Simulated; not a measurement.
# C8H24O4Si4: relaxing the atoms, batch in weak fields and harmonic vibrations

The task, for C8H24O4Si4: 4 runs in a chain (relaxing the atoms, batch in weak fields and harmonic vibrations).

Method: DFT B3LYP+D3(BJ), Gaussian basis def2-SVP, and further levels as typed in the inputs.

1 further run of the same task is left out (it didn't finish).

## 1. The starting structure

Bond lengths (14 of 40 bonds, heavy atoms first): C1–Si2 1.888 Å, Si2–C3 1.866 Å, Si2–O4 1.723 Å, O4–Si5 1.731 Å, Si5–C6 1.867 Å, Si5–C7 1.875 Å, Si5–O8 1.741 Å, O8–Si9 1.740 Å, Si9–C10 1.878 Å, Si9–C11 1.867 Å, Si9–O12 1.740 Å, O12–Si13 1.729 Å, Si13–C14 1.874 Å, Si13–C15 1.876 Å. Angles (14 of 76 angles, heavy atoms first): C1–Si2–C3 106.0°, C1–Si2–O4 107.5°, C1–Si2–O16 119.9°, C3–Si2–O4 107.2°, C3–Si2–O16 106.5°, O4–Si2–O16 109.1°, Si2–O4–Si5 109.6°, O4–Si5–C6 105.2°, O4–Si5–C7 110.3°, O4–Si5–O8 112.2°, C6–Si5–C7 103.6°, C6–Si5–O8 104.4°, C7–Si5–O8 119.6°, Si5–O8–Si9 117.4°.

Coordinates:

```xyz
40

C     0.9072    1.7910   -1.8795
Si    1.2532    1.6315   -0.0307
C     1.8750    3.3015    0.5221
O     2.5517    0.5150    0.1592
Si    1.9297   -1.1001    0.1953
C     3.4094   -2.2007   -0.0924
C     1.3812   -1.5457    1.9323
O     0.8765   -1.4308   -1.1516
Si   -0.8377   -1.4217   -0.8508
C    -1.4536   -2.3563    0.6568
C    -1.5159   -2.4651   -2.2426
O    -1.5445    0.1413   -1.1404
Si   -1.5647    1.1352    0.2744
C    -2.8559    0.5223    1.4870
C    -2.1277    2.8691   -0.1690
O    -0.0320    1.1984    1.0574
H     0.1019    2.5182   -2.0859
H     1.8314    2.1543   -2.3735
H     0.6462    0.8162   -2.3300
H     1.0689    4.0539    0.4014
H     2.1744    3.2485    1.5888
H     2.7501    3.5939   -0.0938
H     3.8477   -1.9765   -1.0864
H     4.1686   -2.0171    0.6954
H     3.0914   -3.2631   -0.0601
H     2.2569   -1.4587    2.6073
H     0.6031   -0.8544    2.3037
H     1.0263   -2.5949    1.9616
H    -2.5431   -2.5335    0.5491
H    -1.2864   -1.8008    1.5920
H    -0.9408   -3.3382    0.7110
H    -1.2180   -2.0210   -3.2145
H    -2.6229   -2.4985   -2.1771
H    -1.1087   -3.4943   -2.1674
H    -2.3638    0.0546    2.3627
H    -3.5233   -0.2085    0.9869
H    -3.4656    1.3756    1.8477
H    -1.3262    3.4425   -0.6688
H    -3.0117    2.8083   -0.8361
H    -2.4083    3.4086    0.7586
```

## 2. Relaxing the atoms: C8H24O4Si4

Contents of input.yaml:

```yaml
relax:
  f_tol: 0.002
  max_steps: 200
crystal:
  periodic: [false, false, false]
  atoms:
    - { symbol: C, position_ang: [0.90724, 1.79099, -1.87954] }
    - { symbol: Si, position_ang: [1.25317, 1.63154, -0.03072] }
    - { symbol: C, position_ang: [1.87502, 3.30152, 0.52207] }
    - { symbol: O, position_ang: [2.55169, 0.515, 0.15915] }
    - { symbol: Si, position_ang: [1.92967, -1.10011, 0.19528] }
    - { symbol: C, position_ang: [3.40944, -2.20074, -0.0924] }
    - { symbol: C, position_ang: [1.38117, -1.5457, 1.93228] }
    - { symbol: O, position_ang: [0.87647, -1.43081, -1.15162] }
    - { symbol: Si, position_ang: [-0.83773, -1.4217, -0.85076] }
    - { symbol: C, position_ang: [-1.45362, -2.35634, 0.65681] }
    - { symbol: C, position_ang: [-1.51592, -2.46507, -2.24257] }
    - { symbol: O, position_ang: [-1.54448, 0.14133, -1.14041] }
    - { symbol: Si, position_ang: [-1.56472, 1.13516, 0.27444] }
    - { symbol: C, position_ang: [-2.85586, 0.52232, 1.48699] }
    - { symbol: C, position_ang: [-2.12771, 2.86908, -0.16901] }
    - { symbol: O, position_ang: [-0.03198, 1.19839, 1.05738] }
    - { symbol: H, position_ang: [0.10194, 2.51818, -2.0859] }
    - { symbol: H, position_ang: [1.83136, 2.15432, -2.37347] }
    - { symbol: H, position_ang: [0.64621, 0.81616, -2.33] }
    - { symbol: H, position_ang: [1.06889, 4.05387, 0.40137] }
    - { symbol: H, position_ang: [2.17436, 3.24851, 1.58882] }
    - { symbol: H, position_ang: [2.7501, 3.5939, -0.09377] }
    - { symbol: H, position_ang: [3.84772, -1.97648, -1.08645] }
    - { symbol: H, position_ang: [4.16864, -2.01707, 0.69538] }
    - { symbol: H, position_ang: [3.09142, -3.26307, -0.06012] }
    - { symbol: H, position_ang: [2.25694, -1.45867, 2.60726] }
    - { symbol: H, position_ang: [0.60311, -0.85438, 2.30366] }
    - { symbol: H, position_ang: [1.02625, -2.59493, 1.96163] }
    - { symbol: H, position_ang: [-2.54313, -2.53349, 0.54907] }
    - { symbol: H, position_ang: [-1.28636, -1.80081, 1.59198] }
    - { symbol: H, position_ang: [-0.94082, -3.33817, 0.71104] }
    - { symbol: H, position_ang: [-1.21796, -2.02095, -3.21448] }
    - { symbol: H, position_ang: [-2.6229, -2.49853, -2.17706] }
    - { symbol: H, position_ang: [-1.10875, -3.49432, -2.16736] }
    - { symbol: H, position_ang: [-2.3638, 0.05463, 2.36267] }
    - { symbol: H, position_ang: [-3.52326, -0.20854, 0.98689] }
    - { symbol: H, position_ang: [-3.4656, 1.37558, 1.84769] }
    - { symbol: H, position_ang: [-1.32618, 3.44252, -0.6688] }
    - { symbol: H, position_ang: [-3.01174, 2.80832, -0.83609] }
    - { symbol: H, position_ang: [-2.40828, 3.40857, 0.75864] }
basis:
  gaussian: { orbitals: def2-SVP }
hamiltonian:
  xc: { name: B3LYP }
  dispersion: d3bj
```

Command:

```console
$ dft run input.yaml --threads 8 --pin off --max-ram 20480MiB --backend cpu --events-out ev --progress --plain --runs-dir out
```

Log:

```text
Warning: RAYON_NUM_THREADS=8 ignored (pool sized by the plan → 8); use --threads N
The last accepted step is kept in <dir> (removed where the run ends without a failure and the disk answers)
Engine: dft, aarch64-unknown-linux-gnu
Functional definition: B3LYP
  parameter a0 = 0.2
  parameter ax = 0.72
  parameter ac = 0.81
  exchange = (1 - a0 - ax)*slater_x + ax*b88_x + a0*exact_x
  correlation = (1 - ac)*vwn_rpa_c + ac*lyp_c
3849 factors; integrals over basis functions are off by at most 5.3e-4 eV
mean field evaluation 1: about -48333.8216 eV, gradient 1.4e2 eV
mean field evaluation 2: about -48304.7140 eV, gradient 1.8e2 eV
mean field evaluation 4: about -48377.6077 eV, gradient 6.5e0 eV
mean field evaluation 8: about -48377.7294 eV, gradient 8.1e-1 eV
mean field evaluation 16: about -48377.7307 eV, gradient 2.7e-4 eV
mean field -48377.73065350 eV, -1777.8488099126 hartree, gradient 2.6e-5 eV, S^2 0.000000; 0 other end points of the search recorded, 0 dependent functions left out
the calculation of the forces begins
reference -48377.73108914 eV, -1777.8488259221 hartree; 80, 80 occupied and 280, 280 virtual orbitals, 3849 factors
relax step   1: F+E_penalty+E_count = -48380.33134182 eV  Δ(F+E_penalty+E_count) = +0.000e0 eV  max|allowed force component| = 2.702e0 eV/Å  Δτ_max = 0.0000 Å  (30 SCF iters, accepted)
these checks for a lower state are left out or cut short: starts, cluster_reference, orbital_swaps, neighbouring_geometries, increment
3849 factors; integrals over basis functions are off by at most 5.4e-4 eV
mean field -48378.91650871 eV, -1777.8923892876 hartree, gradient 2.2e-5 eV, S^2 0.000000; 0 other end points of the search recorded, 0 dependent functions left out
the calculation of the forces begins
reference -48378.91695126 eV, -1777.8924055512 hartree; 80, 80 occupied and 280, 280 virtual orbitals, 3849 factors
relax step   2: F+E_penalty+E_count = -48381.43599107 eV  Δ(F+E_penalty+E_count) = -1.105e0 eV  max|allowed force component| = 1.402e0 eV/Å  Δτ_max = 0.1919 Å  (35 SCF iters, accepted)
these checks for a lower state are left out or cut short: starts, cluster_reference, orbital_swaps, neighbouring_geometries, increment
3849 factors; integrals over basis functions are off by at most 5.2e-4 eV
mean field evaluation 32: about -48379.3869 eV, gradient 9.2e-4 eV
mean field -48379.38685661 eV, -1777.9096742543 hartree, gradient 8.4e-6 eV, S^2 0.000000; 0 other end points of the search recorded, 0 dependent functions left out
the calculation of the forces begins
reference -48379.38730385 eV, -1777.9096906900 hartree; 80, 80 occupied and 280, 280 virtual orbitals, 3849 factors
relax step   3: F+E_penalty+E_count = -48381.86510244 eV  Δ(F+E_penalty+E_count) = -4.291e-1 eV  max|allowed force component| = 6.404e-1 eV/Å  Δτ_max = 0.1940 Å  (30 SCF iters, accepted)
[... from here on, the SCF cycles and remarks between the steps are left out ...]
relax step   4: F+E_penalty+E_count = -48382.03986543 eV  Δ(F+E_penalty+E_count) = -1.748e-1 eV  max|allowed force component| = 3.096e-1 eV/Å  Δτ_max = 0.2000 Å  (28 SCF iters, accepted)
relax step   5: F+E_penalty+E_count = -48382.13592717 eV  Δ(F+E_penalty+E_count) = -9.606e-2 eV  max|allowed force component| = 1.379e-1 eV/Å  Δτ_max = 0.2000 Å  (30 SCF iters, accepted)
relax step   6: F+E_penalty+E_count = -48382.19240913 eV  Δ(F+E_penalty+E_count) = -5.648e-2 eV  max|allowed force component| = 1.259e-1 eV/Å  Δτ_max = 0.1953 Å  (28 SCF iters, accepted)
relax step   7: F+E_penalty+E_count = -48382.22509598 eV  Δ(F+E_penalty+E_count) = -3.269e-2 eV  max|allowed force component| = 1.806e-1 eV/Å  Δτ_max = 0.1950 Å  (28 SCF iters, accepted)
relax step   8: F+E_penalty+E_count = -48382.24113383 eV  Δ(F+E_penalty+E_count) = -1.604e-2 eV  max|allowed force component| = 2.289e-1 eV/Å  Δτ_max = 0.1963 Å  (28 SCF iters, accepted)
relax step   9: F+E_penalty+E_count = -48382.24937857 eV  Δ(F+E_penalty+E_count) = -8.245e-3 eV  max|allowed force component| = 1.751e-1 eV/Å  Δτ_max = 0.0695 Å  (29 SCF iters, accepted)
relax step  10: F+E_penalty+E_count = -48382.25190010 eV  Δ(F+E_penalty+E_count) = -2.522e-3 eV  max|allowed force component| = 1.140e-1 eV/Å  Δτ_max = 0.0638 Å  (29 SCF iters, accepted)
relax step  11: F+E_penalty+E_count = -48382.25832111 eV  Δ(F+E_penalty+E_count) = -6.421e-3 eV  max|allowed force component| = 1.711e-2 eV/Å  Δτ_max = 0.0604 Å  (29 SCF iters, accepted)
relax step  12: F+E_penalty+E_count = -48382.26022881 eV  Δ(F+E_penalty+E_count) = -1.908e-3 eV  max|allowed force component| = 2.240e-2 eV/Å  Δτ_max = 0.0447 Å  (29 SCF iters, accepted)
relax step  13: F+E_penalty+E_count = -48382.26169424 eV  Δ(F+E_penalty+E_count) = -1.465e-3 eV  max|allowed force component| = 4.943e-2 eV/Å  Δτ_max = 0.0890 Å  (30 SCF iters, accepted)
relax step  14: F+E_penalty+E_count = -48382.26267140 eV  Δ(F+E_penalty+E_count) = -9.772e-4 eV  max|allowed force component| = 2.856e-2 eV/Å  Δτ_max = 0.0514 Å  (29 SCF iters, accepted)
relax step  15: F+E_penalty+E_count = -48382.26407462 eV  Δ(F+E_penalty+E_count) = -1.403e-3 eV  max|allowed force component| = 3.491e-2 eV/Å  Δτ_max = 0.0566 Å  (30 SCF iters, accepted)
relax step  16: F+E_penalty+E_count = -48382.26525615 eV  Δ(F+E_penalty+E_count) = -1.182e-3 eV  max|allowed force component| = 4.552e-2 eV/Å  Δτ_max = 0.0856 Å  (29 SCF iters, accepted)
relax step  17: F+E_penalty+E_count = -48382.26568188 eV  Δ(F+E_penalty+E_count) = -4.257e-4 eV  max|allowed force component| = 3.112e-2 eV/Å  Δτ_max = 0.0102 Å  (25 SCF iters, accepted)
relax step  18: F+E_penalty+E_count = -48382.26592986 eV  Δ(F+E_penalty+E_count) = -2.480e-4 eV  max|allowed force component| = 1.236e-2 eV/Å  Δτ_max = 0.0113 Å  (24 SCF iters, accepted)
relax step  19: F+E_penalty+E_count = -48382.26601192 eV  Δ(F+E_penalty+E_count) = -8.206e-5 eV  max|allowed force component| = 1.249e-2 eV/Å  Δτ_max = 0.0114 Å  (23 SCF iters, accepted)
relax step  20: F+E_penalty+E_count = -48382.26606075 eV  Δ(F+E_penalty+E_count) = -4.883e-5 eV  max|allowed force component| = 1.195e-2 eV/Å  Δτ_max = 0.0098 Å  (23 SCF iters, accepted)
relax step  21: F+E_penalty+E_count = -48382.26610236 eV  Δ(F+E_penalty+E_count) = -4.161e-5 eV  max|allowed force component| = 8.110e-3 eV/Å  Δτ_max = 0.0085 Å  (25 SCF iters, accepted)
relax step  22: F+E_penalty+E_count = -48382.26612985 eV  Δ(F+E_penalty+E_count) = -2.749e-5 eV  max|allowed force component| = 7.129e-3 eV/Å  Δτ_max = 0.0069 Å  (24 SCF iters, accepted)
relax step  23: F+E_penalty+E_count = -48382.26614224 eV  Δ(F+E_penalty+E_count) = -1.239e-5 eV  max|allowed force component| = 4.528e-3 eV/Å  Δτ_max = 0.0046 Å  (23 SCF iters, accepted)
relax step  24: F+E_penalty+E_count = -48382.26614775 eV  Δ(F+E_penalty+E_count) = -5.510e-6 eV  max|allowed force component| = 3.240e-3 eV/Å  Δτ_max = 0.0032 Å  (24 SCF iters, accepted)
these checks for a lower state are left out or cut short: starts, cluster_reference, orbital_swaps, neighbouring_geometries, increment
3849 factors; integrals over basis functions are off by at most 4.6e-4 eV
mean field -48379.91796574 eV, -1777.9291921549 hartree, gradient 3.9e-5 eV, S^2 0.000000; 0 other end points of the search recorded, 0 dependent functions left out
the calculation of the forces begins
reference -48379.91842037 eV, -1777.9292088621 hartree; 80, 80 occupied and 280, 280 virtual orbitals, 3849 factors
relax step  25: F+E_penalty+E_count = -48382.26615100 eV  Δ(F+E_penalty+E_count) = -3.252e-6 eV  max|allowed force component| = 1.264e-3 eV/Å  Δτ_max = 0.0025 Å  (20 SCF iters, accepted)
3849 factors; integrals over basis functions are off by at most 4.6e-4 eV
mean field evaluation 192: about -48379.9180 eV, gradient 2.1e-3 eV
mean field -48379.91796574 eV, -1777.9291921549 hartree, gradient 3.9e-5 eV, S^2 0.000000; 1 other end points of the search recorded, 0 dependent functions left out
the calculation of the forces begins
reference -48379.91842037 eV, -1777.9292088621 hartree; 80, 80 occupied and 280, 280 virtual orbitals, 3849 factors
Total energy: -48382.26660563 eV, -1778.0155030787 hartree
Atom 0 at     1.015181     2.064810    -1.989490 Å, force     0.000146     0.000051     0.000060 eV/Å
Atom 1 at     1.325851     1.836770    -0.158755 Å, force    -0.000462    -0.000598    -0.000542 eV/Å
Atom 2 at     2.278769     3.238587     0.615104 Å, force    -0.000256     0.000050     0.000307 eV/Å
Atom 3 at     2.185542     0.430764     0.071177 Å, force    -0.001048    -0.000212     0.000072 eV/Å
Atom 4 at     1.870649    -1.169464     0.400236 Å, force     0.001051     0.001248     0.000362 eV/Å
Atom 5 at     3.391996    -2.155738    -0.026480 Å, force    -0.000069    -0.000572     0.000535 eV/Å
Atom 6 at     1.356916    -1.328679     2.193834 Å, force    -0.000010    -0.000260     0.000310 eV/Å
Atom 7 at     0.626011    -1.689674    -0.574628 Å, force    -0.000666    -0.000943    -0.001157 eV/Å
Atom 8 at    -1.015803    -1.704616    -0.822628 Å, force     0.001110     0.000307     0.001264 eV/Å
Atom 9 at    -1.819355    -2.810795     0.456375 Å, force    -0.000189    -0.000074     0.000058 eV/Å
Atom 10 at    -1.333606    -2.257470    -2.573222 Å, force     0.000045    -0.000135    -0.000281 eV/Å
Atom 11 at    -1.613062    -0.159323    -0.660847 Å, force    -0.000175     0.000395    -0.000586 eV/Å
Atom 12 at    -1.685281     1.168283     0.339291 Å, force     0.000286    -0.000653     0.000164 eV/Å
Atom 13 at    -2.446157     0.700119     1.980518 Å, force    -0.000141    -0.000036    -0.000010 eV/Å
Atom 14 at    -2.647729     2.492807    -0.556665 Å, force    -0.000253    -0.000156     0.000387 eV/Å
Atom 15 at    -0.135780     1.699070     0.637637 Å, force     0.000823     0.000967    -0.000062 eV/Å
Atom 16 at     0.467995     2.999949    -2.191150 Å, force     0.000023     0.000161    -0.000143 eV/Å
Atom 17 at     1.961663     2.092359    -2.552452 Å, force     0.000076     0.000091    -0.000184 eV/Å
Atom 18 at     0.413038     1.225798    -2.372901 Å, force    -0.000002    -0.000009     0.000279 eV/Å
Atom 19 at     1.755023     4.197825     0.475634 Å, force     0.000044    -0.000091     0.000030 eV/Å
Atom 20 at     2.396697     3.066540     1.696716 Å, force     0.000138     0.000113     0.000091 eV/Å
Atom 21 at     3.283013     3.324713     0.170446 Å, force     0.000208    -0.000202    -0.000249 eV/Å
Atom 22 at     3.628914    -2.044223    -1.096389 Å, force     0.000031     0.000128    -0.000257 eV/Å
Atom 23 at     4.261382    -1.809930     0.555021 Å, force    -0.000173    -0.000004    -0.000042 eV/Å
Atom 24 at     3.240201    -3.227068     0.181078 Å, force     0.000252     0.000217    -0.000028 eV/Å
Atom 25 at     2.177824    -1.034147     2.867317 Å, force    -0.000185    -0.000210    -0.000351 eV/Å
Atom 26 at     0.503711    -0.662882     2.398893 Å, force    -0.000180     0.000062    -0.000026 eV/Å
Atom 27 at     1.061919    -2.360829     2.442015 Å, force    -0.000044     0.000087     0.000184 eV/Å
Atom 28 at    -2.914919    -2.823633     0.338633 Å, force     0.000005    -0.000176     0.000028 eV/Å
Atom 29 at    -1.592335    -2.457404     1.474666 Å, force    -0.000077     0.000009    -0.000375 eV/Å
Atom 30 at    -1.453037    -3.846417     0.368683 Å, force    -0.000016    -0.000073     0.000011 eV/Å
Atom 31 at    -0.834905    -1.578007    -3.282517 Å, force    -0.000011    -0.000119     0.000104 eV/Å
Atom 32 at    -2.411919    -2.256870    -2.798784 Å, force    -0.000033     0.000046     0.000078 eV/Å
Atom 33 at    -0.944036    -3.273845    -2.743139 Å, force    -0.000070     0.000146    -0.000017 eV/Å
Atom 34 at    -1.841748    -0.068264     2.487884 Å, force     0.000112    -0.000006    -0.000107 eV/Å
Atom 35 at    -3.462972     0.298150     1.844673 Å, force    -0.000091    -0.000167     0.000165 eV/Å
Atom 36 at    -2.507558     1.574353     2.648230 Å, force    -0.000163     0.000174     0.000040 eV/Å
Atom 37 at    -2.179798     2.713809    -1.529030 Å, force     0.000350     0.000137    -0.000367 eV/Å
Atom 38 at    -3.684146     2.170072    -0.745610 Å, force    -0.000237    -0.000153     0.000055 eV/Å
Atom 39 at    -2.678136     3.424510     0.030595 Å, force    -0.000151     0.000458     0.000200 eV/Å
Dipole moment:    -0.154246    -0.035231     0.060542 e Å
```

It took 15 min on 8 threads of Arm Neoverse N1, shared host; peak memory 3 GiB.

Relaxation path:

```
step  energy from step 1 (eV)  largest force component (eV/Å)
   1                   0.0000                          2.7019
   2                  -1.1046                          1.4019
   3                  -1.5338                          0.6404
   4                  -1.7085                          0.3096
   5                  -1.8046                          0.1379
   6                  -1.8611                          0.1259
   7                  -1.8938                          0.1806
   8                  -1.9098                          0.2289
   9                  -1.9180                          0.1751
  10                  -1.9206                          0.1140
  11                  -1.9270                          0.0171
  12                  -1.9289                          0.0224
  13                  -1.9304                          0.0494
  14                  -1.9313                          0.0286
  15                  -1.9327                          0.0349
  16                  -1.9339                          0.0455
  17                  -1.9343                          0.0311
  18                  -1.9346                          0.0124
  19                  -1.9347                          0.0125
  20                  -1.9347                          0.0120
  21                  -1.9348                          0.0081
  22                  -1.9348                          0.0071
  23                  -1.9348                          0.0045
  24                  -1.9348                          0.0032
  25                  -1.9348                          0.0013
```

Step 1 is the start.

Before: Bond lengths (14 of 40 bonds, heavy atoms first): C1–Si2 1.888 Å, Si2–C3 1.866 Å, Si2–O4 1.723 Å, O4–Si5 1.731 Å, Si5–C6 1.867 Å, Si5–C7 1.875 Å, Si5–O8 1.741 Å, O8–Si9 1.740 Å, Si9–C10 1.878 Å, Si9–C11 1.867 Å, Si9–O12 1.740 Å, O12–Si13 1.729 Å, Si13–C14 1.874 Å, Si13–C15 1.876 Å. Angles (14 of 76 angles, heavy atoms first): C1–Si2–C3 106.0°, C1–Si2–O4 107.5°, C1–Si2–O16 119.9°, C3–Si2–O4 107.2°, C3–Si2–O16 106.5°, O4–Si2–O16 109.1°, Si2–O4–Si5 109.6°, O4–Si5–C6 105.2°, O4–Si5–C7 110.3°, O4–Si5–O8 112.2°, C6–Si5–C7 103.6°, C6–Si5–O8 104.4°, C7–Si5–O8 119.6°, Si5–O8–Si9 117.4°.

After: Bond lengths (14 of 40 bonds, heavy atoms first): C1–Si2 1.871 Å, Si2–C3 1.863 Å, Si2–O4 1.664 Å, O4–Si5 1.664 Å, Si5–C6 1.863 Å, Si5–C7 1.873 Å, Si5–O8 1.664 Å, O8–Si9 1.661 Å, Si9–C10 1.872 Å, Si9–C11 1.863 Å, Si9–O12 1.665 Å, O12–Si13 1.664 Å, Si13–C14 1.869 Å, Si13–C15 1.866 Å. Angles (14 of 76 angles, heavy atoms first): C1–Si2–C3 113.6°, C1–Si2–O4 108.9°, C1–Si2–O16 109.3°, C3–Si2–O4 108.3°, C3–Si2–O16 108.2°, O4–Si2–O16 108.5°, Si2–O4–Si5 137.9°, O4–Si5–C6 108.0°, O4–Si5–C7 108.9°, O4–Si5–O8 109.0°, C6–Si5–C7 113.5°, C6–Si5–O8 108.1°, C7–Si5–O8 109.2°, Si5–O8–Si9 146.1°.

[end of part 1 of 3]
